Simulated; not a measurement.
# Li started on a Ga site and Li started on a Ga site in perovskite LaGaO3, 40 atoms, charge 0, part 2 of 3

unnamed code, PAW. The steps go on from the part before.

## (3) Single point with HSE06

Input file in.yaml:

```yaml
crystal:
  lattice:
    - [7.729308, 0.000000, 0.000000]
    - [0.000000, 7.729308, 0.000000]
    - [0.000000, 0.000000, 7.729308]
  atoms:
    - { symbol: La, position: [0.010593, 0.999165, 0.984570] }
    - { symbol: La, position: [0.005754, 0.992850, 0.491198] }
    - { symbol: La, position: [0.014374, 0.474784, 0.991400] }
    - { symbol: La, position: [0.008841, 0.482895, 0.483764] }
    - { symbol: La, position: [0.490175, 0.016824, 0.015634] }
    - { symbol: La, position: [0.484762, 0.024767, 0.507995] }
    - { symbol: La, position: [0.493402, 0.506746, 0.007993] }
    - { symbol: La, position: [0.488600, 0.500460, 0.514529] }
    - { symbol: Li, position: [0.249556, 0.249873, 0.249681] }
    - { symbol: Li, position: [0.249559, 0.249790, 0.749591] }
    - { symbol: Ga, position: [0.249551, 0.749747, 0.249613] }
    - { symbol: Ga, position: [0.249557, 0.749738, 0.749629] }
    - { symbol: Ga, position: [0.749516, 0.249820, 0.249660] }
    - { symbol: Ga, position: [0.749551, 0.249803, 0.749664] }
    - { symbol: Ga, position: [0.749543, 0.749804, 0.249607] }
    - { symbol: Ga, position: [0.749549, 0.749787, 0.749646] }
    - { symbol: O, position: [0.214167, 0.226161, 0.995648] }
    - { symbol: O, position: [0.284962, 0.273241, 0.503662] }
    - { symbol: O, position: [0.291154, 0.775116, 0.000218] }
    - { symbol: O, position: [0.207957, 0.724454, 0.499024] }
    - { symbol: O, position: [0.792484, 0.226262, 0.998600] }
    - { symbol: O, position: [0.706602, 0.273237, 0.500744] }
    - { symbol: O, position: [0.698538, 0.774504, 0.999901] }
    - { symbol: O, position: [0.800504, 0.725174, 0.499336] }
    - { symbol: O, position: [0.992552, 0.220071, 0.288342] }
    - { symbol: O, position: [0.992614, 0.290636, 0.719334] }
    - { symbol: O, position: [0.998016, 0.798196, 0.217650] }
    - { symbol: O, position: [0.997311, 0.716522, 0.800152] }
    - { symbol: O, position: [0.506497, 0.279664, 0.211029] }
    - { symbol: O, position: [0.506514, 0.208957, 0.780053] }
    - { symbol: O, position: [0.501069, 0.701411, 0.281513] }
    - { symbol: O, position: [0.501784, 0.782892, 0.699048] }
    - { symbol: O, position: [0.286383, 0.995021, 0.271321] }
    - { symbol: O, position: [0.210892, 0.990804, 0.724327] }
    - { symbol: O, position: [0.212685, 0.504510, 0.228085] }
    - { symbol: O, position: [0.288152, 0.508652, 0.774906] }
    - { symbol: O, position: [0.701690, 0.998725, 0.275046] }
    - { symbol: O, position: [0.796103, 0.997788, 0.726521] }
    - { symbol: O, position: [0.797333, 0.500887, 0.224293] }
    - { symbol: O, position: [0.703056, 0.501785, 0.772685] }
  symmetry: { detect: false }
kpoints:
  mp_grid: { grid: [1, 1, 1], shift: [0.25, 0.25, 0.25] }
hamiltonian:
  xc: hse06
scf:
  occupations: { method: fermi_dirac, width: 0.01 }
output:
  forces: true
  eigenvalues: true
  populations: true
  eigenstates: { kpoints: [[0.25, 0.25, 0.25]], e_range: [-6.0, 6.0], localisation: true }
```

Launch:

```
$ dft run in.yaml --threads 8 --pin off --max-ram 13300MiB --runs-dir r --events-out ev --progress --plain
```

Standard output:

```text
La: projections on atomic orbitals take those of the free atom [Kr 4d10] 4f0 5s2 5p6 5d1 6s2, of charge +0.00 (hamiltonian.pseudopotentials.projection_atoms); the dataset's partial waves leave at most 1.9e-5 of an orbital's norm unspanned inside its sphere
Pseudopotentials: kind: paw
Functional definition: HSE06
  parameter a = 0.25
  parameter omega = 0.11/bohr
  exchange = pbe_x - a*pbe_x_sr(omega) + a*exact_x_sr(omega)
  correlation = pbe_c
Crystal: 40 atoms, lattice volume = 461.766 Å³
Basis set: ecut = 420 eV, 9045 PW (Γ), exchange–correlation on 108×108×108 points (8 copies of the dense FFT grid, shifted against one another)
Bands: 198, of which v1, the nominal top of the filled ones, is band 158 counted from 1 (157 counted from 0)
Symmetry: 1 space group operations
k-points: 1
Non-local potential: La, projectors of the file, l = 0: 3, l = 1: 2, l = 2: 2, l = 3: 3
Non-local potential: Li, projectors of the file, l = 0: 3, l = 1: 2, l = 2: 1
Non-local potential: Ga, projectors of the file, l = 0: 2, l = 1: 2, l = 2: 3, l = 3: 1
Non-local potential: O, projectors of the file, l = 0: 2, l = 1: 2, l = 2: 1
PAW form: soft (Blöchl's): semilocal exchange-correlation on the pseudo side does not see the compensation charge
PAW frozen core: La, regenerated for the run's functional, and the local potential with it (the file was generated under x = pbe(κ = 0.804, μ = 0.2195149727645171), c = pbe(β = 0.06672455060314922))
PAW frozen core: Ga, regenerated for the run's functional, and the local potential with it (the file was generated under x = pbe(κ = 0.804, μ = 0.2195149727645171), c = pbe(β = 0.06672455060314922))
PAW frozen core: O, regenerated for the run's functional, and the local potential with it (the file was generated under x = pbe(κ = 0.804, μ = 0.2195149727645171), c = pbe(β = 0.06672455060314922))
PAW one-centre angular grid: La, 590 points (default); XC on 64 Gauss nodes
PAW one-centre angular grid: Li, 110 points (default); XC on 96 Gauss nodes
PAW one-centre angular grid: Ga, 590 points (default); XC on 64 Gauss nodes
PAW one-centre angular grid: O, 110 points (default); XC on 96 Gauss nodes
Initial density: superposition of atomic densities (neutral atoms: chi_scale 0, normalization atom), corrected by the library's trained network
Initial wavefunctions: pseudopotential atomic-orbital guess
Functional: x = pbe(κ = 0.804, μ = 0.2195149727645171), c = pbe(β = 0.06672455060314922), warm-up for x = pbe(κ = 0.804, μ = 0.2195149727645171) + 0.25 (exact − pbe) at short range (hse, ω = 0.20786987370883472 Å⁻¹), c = pbe(β = 0.06672455060314922); HSE06 as pw.x's `hse` composes it (authors' and Libxc's form: `xc: wpbeh`)
SCF iter   1: F=—  HF=-86766.142155 eV  |F-HF|=—  |Δ(HF+E_count)|=         —  Δρ=2.77e-2  dr2=5.68e0  ethr=1.77e-3  ⟨swp⟩=5.0  Hψ=883  notcnv=0
preconditioner: auto → none  [insulator: Δε(μ)=0.034 eV  Ē_g=14.269 eV  σ=0.010 eV  W_gap=0.70  n_scr=122 (ndim 8)  ℏωp=30.5 eV  f_vac=0.000  D(μ)=51.56/eV (n_scr^D=738)]
SCF iter   2: F=—  HF=-86765.823362 eV  |F-HF|=—  |Δ(HF+E_count)|=   3.19e-1  Δρ=1.43e-2  dr2=6.30e-1  ethr=1.77e-3  ⟨swp⟩=2.0  Hψ=396  notcnv=0
SCF iter   3: F=—  HF=-86765.762934 eV  |F-HF|=—  |Δ(HF+E_count)|=   6.04e-2  Δρ=5.52e-3  dr2=9.35e-2  ethr=1.99e-4  ⟨swp⟩=5.0  Hψ=463  notcnv=0
SCF iter   4: F=—  HF=-86765.754743 eV  |F-HF|=—  |Δ(HF+E_count)|=   8.19e-3  Δρ=1.83e-3  dr2=1.24e-2  ethr=2.96e-5  ⟨swp⟩=4.0  Hψ=504  notcnv=0  defer=38
iter 5 solved again at ethr=3.45e-7 eV; its pass at ethr=3.91e-6 eV (dr2=1.09e-3 eV) is discarded
SCF iter   5: F=—  HF=-86765.753396 eV  |F-HF|=—  |Δ(HF+E_count)|=   1.35e-3  Δρ=6.36e-4  dr2=1.09e-3  ethr=3.45e-7  ⟨swp⟩=4.0  Hψ=1004  notcnv=0  defer=38
SCF iter   6: F=—  HF=-86765.753272 eV  |F-HF|=—  |Δ(HF+E_count)|=   1.24e-4  Δρ=2.08e-4  dr2=1.94e-4  ethr=3.45e-7  ⟨swp⟩=4.0  Hψ=473  notcnv=0  defer=38
SCF iter   7: F=—  HF=-86765.753278 eV  |F-HF|=—  |Δ(HF+E_count)|=   5.98e-6  Δρ=1.12e-4  dr2=6.12e-5  ethr=6.13e-8  ⟨swp⟩=4.0  Hψ=533  notcnv=0  defer=32
SCF iter   8: F=—  HF=-86765.753277 eV  |F-HF|=—  |Δ(HF+E_count)|=   8.46e-7  Δρ=5.90e-5  dr2=1.60e-5  ethr=1.94e-8  ⟨swp⟩=3.0  Hψ=420  notcnv=0  defer=28
SCF iter   9: F=—  HF=-86765.753277 eV  |F-HF|=—  |Δ(HF+E_count)|=   6.69e-8  Δρ=1.18e-5  dr2=4.97e-7  ethr=5.07e-9  ⟨swp⟩=3.0  Hψ=411  notcnv=0  defer=23
[... 1 line left out ...]
SCF 1 stopped early in 10 iterations: F = -86765.753277 eV  dr2 = 1.05e-7
Initial density: handed on by an earlier stage of this run
Initial wavefunctions: those handed on with the density
Functional: x = pbe(κ = 0.804, μ = 0.2195149727645171) + 0.25 (exact − pbe) at short range (hse, ω = 0.20786987370883472 Å⁻¹), c = pbe(β = 0.06672455060314922); HSE06 as pw.x's `hse` composes it (authors' and Libxc's form: `xc: wpbeh`)
Exchange kernel: α = 0.2500, screened, ω = 0.2079 Å⁻¹, Wigner–Seitz truncation, v(0) = 756.4176 eV·Å³, q-mesh 1×1×1, nearest image of the exchange supercell L = 7.73 Å, pair-density grid 40×40×40, without the augmentation charges, whose exchange is taken in its separable form (sized by the pseudopotential files, 54×54×54 at the most)
Frozen-core exchange: fock
[... 1 line left out ...]
preconditioner: auto → none  [insulator: Δε(μ)=0.419 eV  Ē_g=17.337 eV  σ=0.010 eV  W_gap=1.00  n_scr=122 (ndim 8)  ℏωp=29.7 eV  f_vac=0.000  D(μ)=0.00/eV (n_scr^D=0)]
[... 6 lines left out ...]
hybrid outer 1: dexx = +1.755e-1 eV, tail = 6.90e-2 eV
[... from here the SCF cycle lines were not kept, up to the last twenty ...]
preconditioner: auto → none  [insulator: Δε(μ)=0.461 eV  Ē_g=16.812 eV  σ=0.010 eV  W_gap=1.00  n_scr=122 (ndim 8)  ℏωp=29.7 eV  f_vac=0.000  D(μ)=0.00/eV (n_scr^D=0)]
hybrid outer 2: dexx = +1.270e-2 eV, tail = 3.38e-3 eV, Δε = 3.54e-2 eV (about 4.45e-3 eV left of the loop's levels), ΔF = 4.70e-2 eV/Å (tail 4.75e-2)
preconditioner: auto → none  [insulator: Δε(μ)=0.468 eV  Ē_g=16.747 eV  σ=0.010 eV  W_gap=1.00  n_scr=122 (ndim 8)  ℏωp=29.7 eV  f_vac=0.000  D(μ)=0.00/eV (n_scr^D=0)]
[... 1 line left out ...]
hybrid outer 3: dexx = +6.090e-2 eV, tail = inf eV, Δε = 2.32e-2 eV (about 3.94e-2 eV left of the loop's levels), ΔF = 6.74e-2 eV/Å (tail inf)
preconditioner: auto → none  [insulator: Δε(μ)=0.475 eV  Ē_g=16.737 eV  σ=0.010 eV  W_gap=1.00  n_scr=122 (ndim 8)  ℏωp=29.7 eV  f_vac=0.000  D(μ)=0.00/eV (n_scr^D=0)]
[... 2 lines left out ...]
hybrid outer 4: dexx = +2.094e-2 eV, tail = inf eV, Δε = 1.66e-2 eV (about 2.77e-2 eV left of the loop's levels), ΔF = 4.00e-2 eV/Å (tail inf)
preconditioner: auto → none  [insulator: Δε(μ)=0.480 eV  Ē_g=16.733 eV  σ=0.010 eV  W_gap=1.00  n_scr=122 (ndim 8)  ℏωp=29.7 eV  f_vac=0.000  D(μ)=0.00/eV (n_scr^D=0)]
[... 4 lines left out ...]
SCF iter  24: F=—  HF=-86799.200342 eV  |F-HF|=—  |Δ(HF+E_count)|=  4.66e-10  Δρ=3.23e-7  dr2=7.54e-10  ethr=2.88e-12 (applied; sched 1.00e-12)  ⟨swp⟩=11.0  Hψ=372  notcnv=0
SCF iter  25: F=—  HF=-86799.200342 eV  |F-HF|=—  |Δ(HF+E_count)|=  1.31e-10  Δρ=2.80e-7  dr2=6.01e-10  ethr=2.86e-12 (applied; sched 1.00e-12)  ⟨swp⟩=10.0  Hψ=370  notcnv=0
SCF iter  26: F=—  HF=-86799.200342 eV  |F-HF|=—  |Δ(HF+E_count)|=  5.82e-10  Δρ=4.32e-7  dr2=1.42e-9  ethr=2.93e-12 (applied; sched 1.00e-12)  ⟨swp⟩=11.0  Hψ=378  notcnv=0  recentre
SCF iter  27: F=—  HF=-86799.200342 eV  |F-HF|=—  |Δ(HF+E_count)|=  3.20e-10  Δρ=3.49e-7  dr2=1.17e-9  ethr=2.94e-12 (applied; sched 1.00e-12)  ⟨swp⟩=11.0  Hψ=380  notcnv=0
SCF iter  28: F=—  HF=-86799.200342 eV  |F-HF|=—  |Δ(HF+E_count)|=  3.49e-10  Δρ=3.41e-7  dr2=1.07e-9  ethr=2.91e-12 (applied; sched 1.00e-12)  ⟨swp⟩=10.0  Hψ=376  notcnv=0
SCF iter  29: F=—  HF=-86799.200342 eV  |F-HF|=—  |Δ(HF+E_count)|=  1.46e-10  Δρ=2.05e-7  dr2=2.19e-10  ethr=2.93e-12 (applied; sched 1.00e-12)  ⟨swp⟩=11.0  Hψ=379  notcnv=0
SCF iter  30: F=-86799.200342 eV  HF=-86799.200342 eV  |F-HF|=8.73e-11  |Δ(HF+E_count)|=  2.18e-10  Δρ=1.63e-7  dr2=1.15e-10  ethr=2.94e-12 (applied; sched 1.00e-12)  ⟨swp⟩=11.0  Hψ=380  notcnv=0
SCF 6 converged in 30 iterations: F = -86799.200342 eV  dr2 = 1.15e-10
  Residual-converged pass: ⟨swp⟩=4.0  Hψ=499  notcnv=0  max |occ|·‖R‖ = 2.5e-7 eV (tolerance 2.7e-7 eV)  dr2=1.23e-10  dr2_onsite=5.08e-12  max |Δocc| = 5.8e-20
hybrid outer 5: dexx = +1.513e-5 eV, tail = 1.72e-6 eV, Δε = 3.44e-4 eV (about 5.74e-4 eV left of the loop's levels), ΔF = 1.10e-3 eV/Å (tail 2.76e-3)
SCF iter   1: F=—  HF=-86799.200342 eV  |F-HF|=—  |Δ(HF+E_count)|=         —  Δρ=3.07e-7  dr2=3.48e-10  ethr=5.51e-12 (applied; sched 1.91e-12)  ⟨swp⟩=16.0  Hψ=711  notcnv=0
SCF iter   2: F=—  HF=-86799.200342 eV  |F-HF|=—  |Δ(HF+E_count)|=  2.18e-10  Δρ=4.40e-7  dr2=1.90e-9  ethr=2.81e-12 (applied; sched 1.00e-12)  ⟨swp⟩=8.0  Hψ=363  notcnv=0
SCF iter   3: F=-86799.200342 eV  HF=-86799.200342 eV  |F-HF|=1.46e-10  |Δ(HF+E_count)|=  2.04e-10  Δρ=1.90e-7  dr2=2.41e-10  ethr=2.80e-12 (applied; sched 1.00e-12)  ⟨swp⟩=5.0  Hψ=361  notcnv=0
SCF 7 converged in 3 iterations: F = -86799.200342 eV  dr2 = 2.41e-10
  Residual-converged pass: ⟨swp⟩=3.0  Hψ=462  notcnv=0  max |occ|·‖R‖ = 2.1e-7 eV (tolerance 2.7e-7 eV)  dr2=3.19e-10  dr2_onsite=7.88e-12  max |Δocc| = 1.8e-22
hybrid outer 6: dexx = +1.368e-10 eV, tail = 8.52e-9 eV, Δε = 4.33e-6 eV (about 1.10e-4 eV left of the loop's levels), ΔF = 1.88e-5 eV/Å (tail 1.47e-4)
at 1 of the mixer's solves, all of them in the SCFs whose states led to this one, it left a direction of its history that read negative out of its fit and stepped the other way along it
WARN: the filled states extend beyond the cell (their overlap across the Brillouin zone is 0.065, against 0 in a metal and nearly 1 for localised states). With one k-point a hybrid's gap, moments and forces can then be wrong. Use a denser k-mesh, or a larger cell for a defect
NSCF: frozen V_eff on 1 k-points
hybrid SCF converged: 6 outer / 110 inner (+10 warm-up), last move |dexx| = 1.37e-10 eV, tail = 8.52e-9 eV
Free energy (F): -86799.200342 eV
Harris-Foulkes:  -86799.200342 eV  (|F-HF|=1.46e-10)
Internal energy: -86799.200342 eV  (E = F + TS)
E sigma→0 (E₀):  -86799.200342 eV
Fermi energy:    9.741950 eV
--- Per-component energies (eV) ---
  E_band       = -363.092342
  E_kinetic    = 6538.170035
  E_local      = -20788.053990  (includes V_loc(G=0)·N_el)
  E_nonlocal   = 4429.565431
  E_hartree    = 8964.962732
  E_xc         = -2683.807317
  E_vxc        = -3063.563985  (∫ρ·V_xc dr)
  E_exx        = -957.042026  (= α·E_x^exact, valence–valence)
  E_paw        = -58900.359241  (= ΣΔE_a)
  E_vpaw       = -3495.108526  (= ΣTr[D̂ρ^β])
  E_aug_tail   = 0.057427  (compensation charges beyond the density's cutoff)
  E_ewald      = -23401.366534
  E_core_change = -1.326859  (= ΣΔE_core)
  E_smearing   = -0.000000  (= −TS)
  E_closure    = 0.000000  (closes the sum)
  Σ components = -86799.200342   (vs F -86799.200342, Δ=-1.46e-11)
--- Forces (eV/Å), atoms counted from 1 ---
  atom   1  La    -0.12154693    -0.17676272     0.10424239
  atom   2  La    -0.13760919    -0.07141465    -0.04781966
  atom   3  La    -0.11897497     0.13393866     0.05141785
  atom   4  La    -0.12523345     0.18610080    -0.13828074
  atom   5  La     0.12914989    -0.19160175     0.13942529
  atom   6  La     0.11912457    -0.13303584    -0.05334026
  atom   7  La     0.13435377     0.07219911     0.04601664
  atom   8  La     0.11132331     0.16671024    -0.10079508
  atom   9  Li    -0.00084439    -0.00111512     0.00170691
  atom  10  Li     0.00103843    -0.00036813     0.00162339
  atom  11  Ga    -0.00372023     0.00369413     0.00035792
  atom  12  Ga    -0.00137616     0.00103474     0.00009907
  atom  13  Ga     0.00305107    -0.00431233     0.00080513
  atom  14  Ga    -0.00051410    -0.00308378    -0.00082271
  atom  15  Ga     0.00199006     0.00452629     0.00060638
  atom  16  Ga     0.00175367     0.00255738    -0.00127087
  atom  17  O      0.07304070    -0.00350014    -0.06685701
  atom  18  O     -0.07132463     0.01037120     0.06826834
  atom  19  O      0.00063563    -0.07678690     0.02309995
  atom  20  O      0.00034696     0.07372556    -0.02230765
  atom  21  O     -0.07886148     0.00541586     0.01649687
  atom  22  O      0.07809450     0.00157976    -0.01923265
  atom  23  O      0.05877343    -0.02622103    -0.02976248
  atom  24  O     -0.05859265     0.02098007     0.02896187
  atom  25  O     -0.01984793    -0.14222147    -0.05057286
  atom  26  O     -0.04516067    -0.06783579    -0.07371611
  atom  27  O      0.03505223     0.01447541    -0.04175972
  atom  28  O      0.04699562     0.02242422    -0.04737409
  atom  29  O      0.02089397     0.14096052     0.05092394
  atom  30  O      0.04584959     0.06740265     0.07477536
  atom  31  O     -0.03512029    -0.01721173     0.04433916
  atom  32  O     -0.04796045    -0.02305324     0.04772240
  atom  33  O      0.00774310    -0.03879045     0.00392273
  atom  34  O      0.02899823    -0.09544854     0.11682647
  atom  35  O     -0.00685006     0.04189356    -0.00840817
  atom  36  O     -0.02321612     0.10109546    -0.11930068
  atom  37  O      0.06337483     0.03289713     0.02014970
  atom  38  O     -0.07412449     0.06461217     0.03275795
  atom  39  O     -0.06293096    -0.03131306    -0.02264714
  atom  40  O      0.07224912    -0.06450864    -0.03028491
  max |Σ_I F_I| component: 2.35e-5 eV/Å
--- Band table (eV) ---
  k-point 0: bands = ["-34.8703", "-34.8653", "-22.0842", "-22.0499", "-22.0188", "-21.9892", "-21.9519", "-21.9223", "-21.8901", "-21.8661", "-10.1432", "-10.0145", "-9.8621", "-9.7278", "-9.6209", "-9.4137", "-9.3100", "-9.1766", "-9.1515", "-9.0891", "-9.0175", "-8.9517", "-8.8284", "-8.7838", "-8.7656", "-8.6931", "-8.6633", "-8.6161", "-8.5254", "-8.5007", "-8.4525", "-8.4071", "-8.3567", "-8.1069", "-5.2022", "-5.1486", "-5.0678", "-5.0204", "-4.9752", "-4.9645", "-4.9575", "-4.9401", "-4.9176", "-4.9034", "-4.8965", "-4.8610", "-4.8474", "-4.8007", "-4.7753", "-4.7634", "-4.7548", "-4.7434", "-4.7387", "-4.7195", "-4.7150", "-4.7012", "-4.6977", "-4.6730", "-4.6236", "-4.5951", "-4.5694", "-4.5201", "-4.4866", "-4.4559", "-4.4238", "-4.3956", "-4.3568", "-4.3380", "-4.3315", "-4.3130", "-4.2327", "-4.2134", "-4.1124", "-4.0838", "-4.0425", "-3.9963", "-3.9901", "-3.9068", "-3.8592", "-3.8351", "-3.7773", "-3.7262", "-3.6430", "-3.6016", "-3.5772", "-3.4762", "-3.3940", "-3.3031", "2.4128", "3.2366", "3.4385", "3.7244", "4.0061", "4.3976", "5.3281", "5.4464", "5.5166", "5.5859", "5.6096", "5.9061", "6.0459", "6.1308", "6.1600", "6.2042", "6.2837", "6.3433", "6.4692", "6.7662", "6.9149", "6.9695", "7.0147", "7.0612", "7.1058", "7.1396", "7.2576", "7.3966", "7.4442", "7.4655", "7.5392", "7.6517", "7.7300", "7.7683", "7.7900", "7.8161", "7.8285", "7.8506", "7.9080", "7.9632", "8.0297", "8.1123", "8.2317", "8.2411", "8.3476", "8.4025", "8.4226", "8.4346", "8.4799", "8.5332", "8.6504", "8.6773", "8.7122", "8.7506", "8.8868", "8.9198", "8.9764", "8.9832", "9.0182", "9.0517", "9.0766", "9.0940", "9.1104", "9.1692", "9.2139", "9.2639", "9.3245", "9.4197", "9.4424", "9.5021", "9.9818", "10.0392", "16.2995", "16.6521", "16.8988", "16.9755", "16.9972", "17.1306", "17.2294", "17.2684", "17.3058", "17.3403", "17.4432", "17.4500", "17.5232", "17.5427", "17.5729", "17.6193", "17.6391", "17.6502", "17.6707", "17.6792", "17.6969", "17.7038", "17.7198", "17.7448", "17.7598", "17.7681", "17.7926", "17.8006", "17.8090", "17.8240", "17.8475", "17.8499", "17.8660", "17.8720", "17.8852", "17.8958", "17.9006", "17.9415"]
--- Löwdin populations: 40 sites ---
  site symbol       q [e]
     0     La      9.8400
     1     La      9.8270
     2     La      9.8527
     3     La      9.8438
     4     La      9.8439
     5     La      9.8528
     6     La      9.8269
     7     La      9.8396
     8     Li      2.2613
     9     Li      2.2626
    10     Ga     12.0566
    11     Ga     12.0598
    12     Ga     12.0608
    13     Ga     12.0615
    14     Ga     12.0502
    15     Ga     12.0505
    16      O      6.5935
    17      O      6.5939
    18      O      6.6536
    19      O      6.6534
    20      O      6.6439
    21      O      6.6439
    22      O      6.6622
    23      O      6.6623
    24      O      6.6242
    25      O      6.6262
    26      O      6.6303
    27      O      6.6347
    28      O      6.6243
    29      O      6.6264
    30      O      6.6301
    31      O      6.6346
    32      O      6.6466
    33      O      6.6376
    34      O      6.6471
    35      O      6.6377
    36      O      6.6711
    37      O      6.6424
    38      O      6.6711
    39      O      6.6424
  spilling = 0.003406 (of n_electrons = 316.000000)
```

It took 3.9 min on 8 threads of Intel Xeon Platinum 8259CL at 2.50GHz, shared host; peak memory 2.4 GiB.

The program warns that the k points sampled are too few to trust the gap.

Top filled level 9.502 eV, lowest empty level 9.982 eV: 0.48 eV apart at the single k point (¼, ¼, ¼).

The states next to the gap (eigenstates.tsv), from the top filled level:

```
level (eV)  spin  filling  atoms sharing it  main element  its share  largest atom
     -0.29  both     2.00              19.4             O       0.92    O23 (0.11)
     -0.24  both     2.00              24.9             O       0.91             –
     -0.18  both     2.00              22.3             O       0.91             –
     -0.08  both     2.00              24.9             O       0.93             –
     -0.06  both     2.00              19.8             O       0.92             –
      0.00  both     2.00              20.9             O       0.92             –
      0.48  both     0.00              22.7             O       0.92             –
      0.54  both     0.00              16.3             O       0.92    O17 (0.14)
```

On these atoms HSE06 leaves forces up to 0.27 eV/Å (on La5), as they were relaxed at another level of theory (and may have been on other k points).

(Part 2 of 3 ends here.)
